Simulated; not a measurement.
# Be6Tl2Ag: what a guessed cell relaxes into, part 3 of 3

Where does this trial cell of Be6Tl2Ag go when cell and atoms are let free?

DFT PBE, scalar-relativistic, plane waves, PAW. The steps go on from the part before.

**4. Final relaxation**

The end of the coarse run is made exact in the group found at a tolerance of 0.06 Å and reduced to its primitive cell.

File input.yaml:

```yaml
crystal:
  lattice:
    - [0.0, 3.993065664, 3.993065664]
    - [3.993065664, 0.0, 3.993065664]
    - [3.993065664, 3.993065664, 0.0]
  atoms:
    - { symbol: Be, position: [0.6978529407, 0.3021470593, 0.3021470593] }
    - { symbol: Be, position: [0.3021470593, 0.6978529407, 0.3021470593] }
    - { symbol: Be, position: [0.3021470593, 0.6978529407, 0.6978529407] }
    - { symbol: Be, position: [0.6978529407, 0.3021470593, 0.6978529407] }
    - { symbol: Be, position: [0.3021470593, 0.3021470593, 0.6978529407] }
    - { symbol: Be, position: [0.6978529407, 0.6978529407, 0.3021470593] }
    - { symbol: Tl, position: [0.25, 0.25, 0.25] }
    - { symbol: Tl, position: [0.75, 0.75, 0.75] }
    - { symbol: Ag, position: [0.0, 0.0, 0.0] }
basis:
  ecutwfc: 420
kpoints:
  mp_grid: { grid: [8, 8, 8] }
hamiltonian:
  xc: pbe
scf:
  occupations: { method: gaussian, width: 0.1 }
output:
  forces: true
  stress: true
  eigenvalues: true
relax:
  adjacent_minimum: "off"
  f_tol: 0.01
  max_steps: 80
  cell: { stress_tol: 0.05 }
```

The run is started by

```sh
dft run input.yaml --threads 1 --pin off --max-ram 2048MiB --backend cpu --events-out ev --progress --plain --runs-dir out
```

Output:

```text
Warning: RAYON_NUM_THREADS=1 ignored (pool sized by the plan → 1); use --threads N
Engine: dft, aarch64-unknown-linux-gnu
Pseudopotentials: kind: paw
Pseudopotential: Be, paw, valence charge 2, recommended cutoff 420 eV (normal), Be.paw
Pseudopotential: Tl, paw, valence charge 13, recommended cutoff 420 eV (normal), Tl.paw
Pseudopotential: Ag, paw, valence charge 19, recommended cutoff 420 eV (normal), Ag.paw
Functional definition: PBE
  parameter kappa = 0.804
  parameter beta = 0.06672455060314922
  exchange = pbe_x(kappa = kappa, mu = beta*pi^2/3)
  correlation = pbe_c(beta = beta)
Crystal: 9 atoms, lattice volume = 127.335 Å³
Basis set: ecut = 420 eV, 2445 PW (Γ), exchange–correlation on 80×80×80 points (8 copies of the dense FFT grid, shifted against one another)
Bands: 38, of which v1, the nominal top of the filled ones, is band 29 counted from 1 (28 counted from 0)
Symmetry: 48 space group operations
Space group: Fm-3m (ITA 225), of the structure as read, at distance tolerance 5.0e-5 Å
k-points: 29 of 512
Non-local potential: Be, projectors of the file, l = 0: 2, l = 1: 2, l = 2: 1
Non-local potential: Tl, projectors of the file, l = 0: 2, l = 1: 2, l = 2: 2, l = 3: 1
Non-local potential: Ag, projectors of the file, l = 0: 3, l = 1: 2, l = 2: 2, l = 3: 1
PAW form: soft (Blöchl's): semilocal exchange-correlation on the pseudo side does not see the compensation charge
PAW one-centre angular grid: Be, 110 points (default); XC on 64 Gauss nodes
PAW one-centre angular grid: Tl, 590 points (default); XC on 64 Gauss nodes
PAW one-centre angular grid: Ag, 590 points (default); XC on 64 Gauss nodes
Initial density: superposition of atomic densities (neutral atoms: chi_scale 0, normalization atom), corrected by the library's trained network
Initial wavefunctions: pseudopotential atomic-orbital guess
Functional: x = pbe(κ = 0.804, μ = 0.2195149727645171), c = pbe(β = 0.06672455060314922)
SCF iter   1: F=—  HF=-31030.297299 eV  |F-HF|=—  |Δ(HF+E_count)|=         —  Δρ=4.35e-3  dr2=6.14e-2  ethr=1.77e-3  ⟨swp⟩=9.3  Hψ=5812  notcnv=0  defer=6
preconditioner: auto → Kerker (q_TF=auto, 2.386 Å⁻¹)  [metal: Δε(μ)=0.019 eV  Ē_g=10.550 eV  σ=0.100 eV  W_gap=0.11  n_scr=26 (ndim 8)  ℏωp=23.0 eV  f_vac=0.000  D(μ)=4.48/eV (n_scr^D=26)]
SCF iter   2: F=—  HF=-31030.285316 eV  |F-HF|=—  |Δ(HF+E_count)|=   1.20e-2  Δρ=2.18e-3  dr2=1.60e-2  ethr=1.08e-4  ⟨swp⟩=1.1  Hψ=1337  notcnv=0  defer=10
SCF iter   3: F=—  HF=-31030.281093 eV  |F-HF|=—  |Δ(HF+E_count)|=   4.22e-3  Δρ=8.40e-4  dr2=2.93e-3  ethr=2.81e-5  ⟨swp⟩=2.1  Hψ=1235  notcnv=0  defer=10
SCF iter   4: F=—  HF=-31030.280230 eV  |F-HF|=—  |Δ(HF+E_count)|=   8.64e-4  Δρ=1.97e-4  dr2=4.56e-5  ethr=5.14e-6  ⟨swp⟩=2.0  Hψ=1322  notcnv=0  defer=10
SCF iter   5: F=—  HF=-31030.280242 eV  |F-HF|=—  |Δ(HF+E_count)|=   1.27e-5  Δρ=6.60e-5  dr2=5.53e-6  ethr=8.00e-8  ⟨swp⟩=2.0  Hψ=1802  notcnv=0  defer=10
SCF iter   6: F=—  HF=-31030.280242 eV  |F-HF|=—  |Δ(HF+E_count)|=   7.78e-7  Δρ=1.53e-5  dr2=3.03e-7  ethr=9.69e-9  ⟨swp⟩=2.9  Hψ=1984  notcnv=0  defer=10
SCF iter   7: F=-31030.280242 eV  HF=-31030.280242 eV  |F-HF|=6.13e-9  |Δ(HF+E_count)|=   3.99e-8  Δρ=3.74e-6  dr2=1.95e-8  ethr=1.75e-10  ⟨swp⟩=8.6  Hψ=4650  notcnv=0
SCF 1 converged in 7 iterations: F = -31030.280242 eV  dr2 = 1.95e-8
relax step   1: F+E_penalty+E_count = -31030.28024160 eV  Δ(F+E_penalty+E_count) = +0.000e0 eV  max|allowed force component| = 1.376e-1 eV/Å  Δτ_max = 0.0000 Å  P = -0.358 GPa  Ω = 127.335 Å³  (7 SCF iters, dr2 threshold 1.00e-7 eV, accepted)
Crystal: 9 atoms, lattice volume = 127.041 Å³
Initial density: handed on by an earlier stage of this run
Initial wavefunctions: those handed on with the density
iter 1 solved again at ethr=1.03e-5 eV; its pass at ethr=3.10e-3 eV (dr2=5.88e-3 eV) is discarded
SCF iter   1: F=—  HF=-31030.287368 eV  |F-HF|=—  |Δ(HF+E_count)|=         —  Δρ=1.09e-3  dr2=6.24e-3  ethr=1.03e-5  ⟨swp⟩=2.0  Hψ=4396  notcnv=0
preconditioner: auto → Kerker (q_TF=auto, 2.387 Å⁻¹)  [metal: Δε(μ)=0.054 eV  Ē_g=10.560 eV  σ=0.100 eV  W_gap=0.29  n_scr=26 (ndim 8)  ℏωp=23.1 eV  f_vac=0.000  D(μ)=4.37/eV (n_scr^D=26)]
SCF iter   2: F=—  HF=-31030.286252 eV  |F-HF|=—  |Δ(HF+E_count)|=   1.12e-3  Δρ=6.76e-4  dr2=2.39e-3  ethr=1.03e-5  ⟨swp⟩=1.0  Hψ=1103  notcnv=0
SCF iter   3: F=—  HF=-31030.285572 eV  |F-HF|=—  |Δ(HF+E_count)|=   6.80e-4  Δρ=7.96e-5  dr2=8.91e-6  ethr=4.20e-6  ⟨swp⟩=2.0  Hψ=1342  notcnv=0
SCF iter   4: F=—  HF=-31030.285570 eV  |F-HF|=—  |Δ(HF+E_count)|=   2.30e-6  Δρ=4.06e-5  dr2=1.67e-6  ethr=1.58e-9  ⟨swp⟩=6.8  Hψ=4743  notcnv=0
SCF iter   5: F=-31030.285569 eV  HF=-31030.285569 eV  |F-HF|=1.58e-7  |Δ(HF+E_count)|=   2.20e-7  Δρ=1.26e-5  dr2=2.94e-7  ethr=1.58e-9  ⟨swp⟩=4.1  Hψ=3259  notcnv=0
SCF 2 converged in 5 iterations: F = -31030.285569 eV  dr2 = 2.94e-7
relax step   2: F+E_penalty+E_count = -31030.28556918 eV  Δ(F+E_penalty+E_count) = -5.328e-3 eV  max|allowed force component| = 5.230e-2 eV/Å  Δτ_max = 0.0084 Å  P = -0.118 GPa  Ω = 127.041 Å³  energy of the carried Pulay correction = +9.514e-5 eV  (5 SCF iters, dr2 threshold 9.00e-7 eV, accepted)
Crystal: 9 atoms, lattice volume = 126.946 Å³
iter 1 solved again at ethr=3.50e-6 eV; its pass at ethr=3.10e-3 eV (dr2=1.99e-3 eV) is discarded
SCF iter   1: F=—  HF=-31030.287051 eV  |F-HF|=—  |Δ(HF+E_count)|=         —  Δρ=6.51e-4  dr2=2.11e-3  ethr=3.50e-6  ⟨swp⟩=2.0  Hψ=4227  notcnv=0
preconditioner: auto → Kerker (q_TF=auto, 2.387 Å⁻¹)  [metal: Δε(μ)=0.057 eV  Ē_g=10.566 eV  σ=0.100 eV  W_gap=0.29  n_scr=26 (ndim 8)  ℏωp=23.1 eV  f_vac=0.000  D(μ)=4.36/eV (n_scr^D=26)]
SCF iter   2: F=—  HF=-31030.286672 eV  |F-HF|=—  |Δ(HF+E_count)|=   3.79e-4  Δρ=4.01e-4  dr2=8.26e-4  ethr=3.50e-6  ⟨swp⟩=1.0  Hψ=1103  notcnv=0
SCF iter   3: F=—  HF=-31030.286434 eV  |F-HF|=—  |Δ(HF+E_count)|=   2.38e-4  Δρ=4.05e-5  dr2=1.56e-6  ethr=1.45e-6  ⟨swp⟩=2.0  Hψ=1340  notcnv=0
SCF iter   4: F=—  HF=-31030.286433 eV  |F-HF|=—  |Δ(HF+E_count)|=   1.73e-6  Δρ=1.86e-5  dr2=5.53e-7  ethr=3.00e-10  ⟨swp⟩=6.5  Hψ=4731  notcnv=0
SCF iter   5: F=-31030.286433 eV  HF=-31030.286433 eV  |F-HF|=4.25e-8  |Δ(HF+E_count)|=   6.56e-8  Δρ=7.81e-6  dr2=7.08e-8  ethr=3.00e-10  ⟨swp⟩=2.5  Hψ=3973  notcnv=0
SCF 3 converged in 5 iterations: F = -31030.286433 eV  dr2 = 7.08e-8
relax step   3: F+E_penalty+E_count = -31030.28643256 eV  Δ(F+E_penalty+E_count) = -8.634e-4 eV  max|allowed force component| = 2.260e-3 eV/Å  Δτ_max = 0.0053 Å  P = -0.013 GPa  Ω = 126.946 Å³  energy of the carried Pulay correction = +1.258e-4 eV  (5 SCF iters, dr2 threshold 1.71e-7 eV, accepted)
Initial wavefunctions: pseudopotential atomic-orbital guess (no wavefunctions were taken with the density)
iter 1 solved again at ethr=9.55e-7 eV; its pass at ethr=3.10e-3 eV (dr2=5.44e-4 eV) is discarded
SCF iter   1: F=—  HF=-31030.286297 eV  |F-HF|=—  |Δ(HF+E_count)|=         —  Δρ=1.03e-5  dr2=8.84e-8  ethr=9.55e-7  ⟨swp⟩=2.3  Hψ=7816  notcnv=0
eigensolver tolerance schedule: the retry pair's looser diagonalisation over-reported the residual by 6156.87 of it (diagonalisation noise at an unbounded share of the residual, at the tolerance the schedule requests for it); recorded, not acted on — ethr = c·dr2/N_el stays at c = 1.0e-1
preconditioner: auto → Kerker (q_TF=auto, 2.387 Å⁻¹)  [metal: Δε(μ)=0.025 eV  Ē_g=10.572 eV  σ=0.100 eV  W_gap=0.14  n_scr=26 (ndim 8)  ℏωp=23.1 eV  f_vac=0.000  D(μ)=4.36/eV (n_scr^D=26)]
SCF iter   2: F=—  HF=-31030.286308 eV  |F-HF|=—  |Δ(HF+E_count)|=   1.13e-5  Δρ=4.01e-6  dr2=1.93e-8  ethr=1.55e-10  ⟨swp⟩=2.9  Hψ=2267  notcnv=0
SCF iter   3: F=—  HF=-31030.286308 eV  |F-HF|=—  |Δ(HF+E_count)|=  9.35e-10  Δρ=2.29e-6  dr2=7.20e-9  ethr=3.38e-11  ⟨swp⟩=1.0  Hψ=1102  notcnv=0
SCF iter   4: F=—  HF=-31030.286308 eV  |F-HF|=—  |Δ(HF+E_count)|=  1.27e-10  Δρ=3.17e-7  dr2=1.11e-10  ethr=1.26e-11  ⟨swp⟩=2.4  Hψ=1394  notcnv=0
SCF iter   5: F=-31030.286308 eV  HF=-31030.286308 eV  |F-HF|=1.46e-11  |Δ(HF+E_count)|=  1.09e-11  Δρ=8.31e-8  dr2=3.10e-12  ethr=1.00e-12  ⟨swp⟩=4.6  Hψ=3550  notcnv=0
SCF 4 converged in 5 iterations: F = -31030.286308 eV  dr2 = 3.10e-12
relax step   4: F+E_penalty+E_count = -31030.28630806 eV  Δ(F+E_penalty+E_count) = +1.245e-4 eV  max|allowed force component| = 2.313e-3 eV/Å  Δτ_max = 0.0000 Å  P = -0.013 GPa  Ω = 126.946 Å³  stress off target by 1.34e-2 GPa  SCF on the basis re-selected at this cell (its energy is not comparable with the rows above)  (5 SCF iters)
basis re-selected at this cell: Δ(F+E_penalty+E_count) = +1.245e-4 eV, ΔP = -0.000 GPa vs the last step (what re-selecting the basis moved, of the pressure what is left beyond the Pulay correction that the steps carried, after the strain that the cell walked since its last selection, with what the two solves' SCF thresholds leave and, on support functions, any second-order correction that the steps lacked; it is no measure of the basis error at this ecutwfc). This SCF's stress stands 1.34e-2 GPa from its target on what of the cell is left free (relax.cell.stress_tol is 5.00e-2 GPa) and its largest allowed force component is 2.31e-3 eV/Å (relax.f_tol is 1.00e-2 eV/Å): within both
SCF converged after 5 iterations
Free energy (F): -31030.286308 eV
Harris-Foulkes:  -31030.286308 eV  (|F-HF|=1.46e-11)
Internal energy: -31030.264518 eV  (E = F + TS)
E sigma→0 (E₀):  -31030.275413 eV
Entropy (-TS):   -0.021790 eV (-2.421 meV/atom)
Fermi energy:    10.109641 eV
--- Per-component energies (eV) ---
  E_band       = -314.658709
  E_kinetic    = 1310.543624
  E_local      = -5353.403649  (includes V_loc(G=0)·N_el)
  E_nonlocal   = 738.648582
  E_hartree    = 2298.905737
  E_xc         = -758.241187
  E_vxc        = -636.314107  (∫ρ·V_xc dr)
  E_paw        = -24591.508240  (= ΣΔE_a)
  E_vpaw       = -971.944964  (= ΣTr[D̂ρ^β])
  E_aug_tail   = 0.000371  (compensation charges beyond the density's cutoff)
  E_ewald      = -4675.209756
  E_smearing   = -0.021790  (= −TS)
  E_closure    = -0.000000  (closes the sum)
  Σ components = -31030.286308   (vs F -31030.286308, Δ=0.00e0)
--- Forces (eV/Å), atoms counted from 1 ---
  atom   1  Be    -0.00231268     0.00000000     0.00000000
  atom   2  Be    -0.00000000    -0.00231268     0.00000000
  atom   3  Be     0.00231268    -0.00000000    -0.00000000
  atom   4  Be     0.00000000     0.00231268     0.00000000
  atom   5  Be     0.00000000     0.00000000    -0.00231268
  atom   6  Be    -0.00000000     0.00000000     0.00231268
  atom   7  Tl     0.00000000     0.00000000    -0.00000000
  atom   8  Tl     0.00000000    -0.00000000     0.00000000
  atom   9  Ag    -0.00000000    -0.00000000    -0.00000000
  max |Σ_I F_I| component: 2.01e-17 eV/Å
--- Stress (GPa, compression-positive) ---
       -0.013423      -0.000000      -0.000000
       -0.000000      -0.013423      -0.000000
       -0.000000      -0.000000      -0.013423
  P = ⅓ Tr σ = -0.0134 GPa (-0.134 kbar)
--- Band table (eV; the first three rows and the last of 29) ---
  k-point 0: bands = ["-83.0350", "-46.4814", "-46.4814", "-46.4814", "-1.5469", "-1.5469", "-1.5469", "-1.5422", "-1.5422", "-1.3382", "-1.3382", "-1.3382", "-1.2170", "-1.2170", "-0.2020", "4.1922", "4.1922", "4.3190", "4.3190", "4.3190", "4.9177", "5.1118", "7.4221", "7.4221", "7.4221", "7.5118", "7.5118", "7.5118", "9.2584", "9.2584", "9.2584", "9.6552", "12.8416", "12.8416", "15.4981", "15.4981", "15.4981", "16.6376"]
  k-point 1: bands = ["-83.0350", "-46.4814", "-46.4814", "-46.4814", "-1.5453", "-1.5405", "-1.5405", "-1.5296", "-1.5296", "-1.3457", "-1.3456", "-1.3456", "-1.2311", "-1.2311", "-0.0979", "3.9354", "4.1786", "4.1786", "4.3465", "4.3465", "4.8059", "5.2100", "7.1950", "7.2165", "7.2165", "7.6047", "7.6381", "7.6381", "9.2763", "9.3489", "9.3489", "10.7414", "13.0860", "13.0860", "15.1380", "15.1380", "15.5779", "15.6759"]
  k-point 2: bands = ["-83.0350", "-46.4814", "-46.4814", "-46.4814", "-1.5360", "-1.5186", "-1.5186", "-1.4969", "-1.4969", "-1.3707", "-1.3670", "-1.3670", "-1.2703", "-1.2703", "0.2147", "3.1488", "4.1368", "4.1368", "4.4267", "4.4267", "4.6215", "5.1223", "7.0387", "7.0387", "7.1290", "7.5578", "7.5578", "7.6509", "9.7213", "9.7213", "10.5065", "11.9400", "13.6018", "13.6018", "14.3288", "14.3288", "14.5029", "15.8027"]
  k-point 28: bands = ["-83.0350", "-46.4814", "-46.4814", "-46.4814", "-1.5451", "-1.5163", "-1.4805", "-1.4805", "-1.4362", "-1.4362", "-1.3848", "-1.3721", "-1.3166", "-1.3166", "2.1244", "2.1244", "2.6338", "3.7627", "4.2663", "4.3251", "4.6870", "4.7507", "4.7507", "7.4843", "7.6051", "7.6051", "7.9829", "10.2833", "11.0534", "11.0534", "12.7238", "12.8243", "12.8243", "13.4467", "14.2017", "14.2017", "14.4829", "14.9349"]
--- Relaxed structure (3 steps of the walk, 3 accepted, 1 SCFs on fresh bases) ---
  F+E_penalty+E_count = -31030.28630806 eV   max|allowed force component| = 2.313e-3 eV/Å   (the final SCF, on the basis selected at the relaxed cell)
  cell:  # Å, volume = 126.9460 Å³
    - [-4.8923533034599064e-33, 3.988991037133605, 3.988991037133605]
    - [3.988991037133605, -7.031613405395915e-33, 3.988991037133605]
    - [3.988991037133605, 3.988991037133605, -4.22995493918348e-33]
  atoms:
    - { symbol: Be, position: [0.6961397490111239, 0.3038602509888761, 0.30386025098887615] }
    - { symbol: Be, position: [0.3038602509888761, 0.6961397490111239, 0.30386025098887615] }
    - { symbol: Be, position: [0.30386025098887615, 0.6961397490111239, 0.6961397490111239] }
    - { symbol: Be, position: [0.6961397490111239, 0.30386025098887615, 0.6961397490111239] }
    - { symbol: Be, position: [0.3038602509888761, 0.3038602509888761, 0.6961397490111239] }
    - { symbol: Be, position: [0.6961397490111239, 0.6961397490111239, 0.30386025098887615] }
    - { symbol: Tl, position: [0.25, 0.25, 0.25] }
    - { symbol: Tl, position: [0.75, 0.75, 0.75] }
    - { symbol: Ag, position: [-1.4481133227338157e-19, -7.240566613669105e-20, 4.827044409112711e-20] }
```

Wall time 39 s (1 thread of Arm Neoverse V1, shared host); peak memory 0.45 GiB.

The steps of the relaxation:

| step | energy from step 1 (eV/cell) | largest force component (eV/Å) | pressure (GPa) | volume (Å³) |
| --- | --- | --- | --- | --- |
| 1 | 0.0000 | 0.1376 | -0.36 | 127.34 |
| 2 | -0.0053 | 0.0523 | -0.12 | 127.04 |
| 3 | -0.0062 | 0.0023 | -0.01 | 126.95 |
| 4 | -0.0061 | 0.0023 | -0.01 | 126.95 |

Step 1 is the start. Step 4 repeats the geometry before it on a plane-wave basis chosen anew for that cell, so its energy need not be comparable with the rows above.

Lengths and angles in the start's conventional setting:

|  | before | after | change |
| --- | --- | --- | --- |
| a (Å) | 7.986 | 7.978 | -0.1 % |
| b (Å) | 7.986 | 7.978 | -0.1 % |
| c (Å) | 7.986 | 7.978 | -0.1 % |
| volume (Å³/atom) | 14.15 | 14.11 | -0.3 % |
| shortest distance (Å) | 2.235 | 2.213 | -1.0 % |
| space group (0.01 Å) | Fm-3m | Fm-3m | same |

The run keeps the 48 symmetry operations of the start, so it could not have lowered the symmetry.

**5. What came out**

The summary covers parts 1 to 3. Changes of volume or cell count from the first structure of part 1.

```
                              quantity                                                                      value
symmetry at the end (tolerance 0.05 Å)                                                space group Fm-3m (No. 225)
                     conventional cell  a = 7.978 Å, b = 7.978 Å, c = 7.978 Å, α = 90.00°, β = 90.00°, γ = 90.00°
                                volume                                                              14.11 Å³/atom
              energy over the elements                                                              +0.57 eV/atom
                       gap on the mesh                                                               none (metal)
```

**Reading.** The space group Fm-3m (No. 225) is kept, and the volume per atom grows by 8.1 % from the first guess. With a positive formation energy it can't be a ground state. No finished test with a distortion of lower symmetry is shown, so the end may be a saddle point. Spin-orbit coupling is left out for Tl.
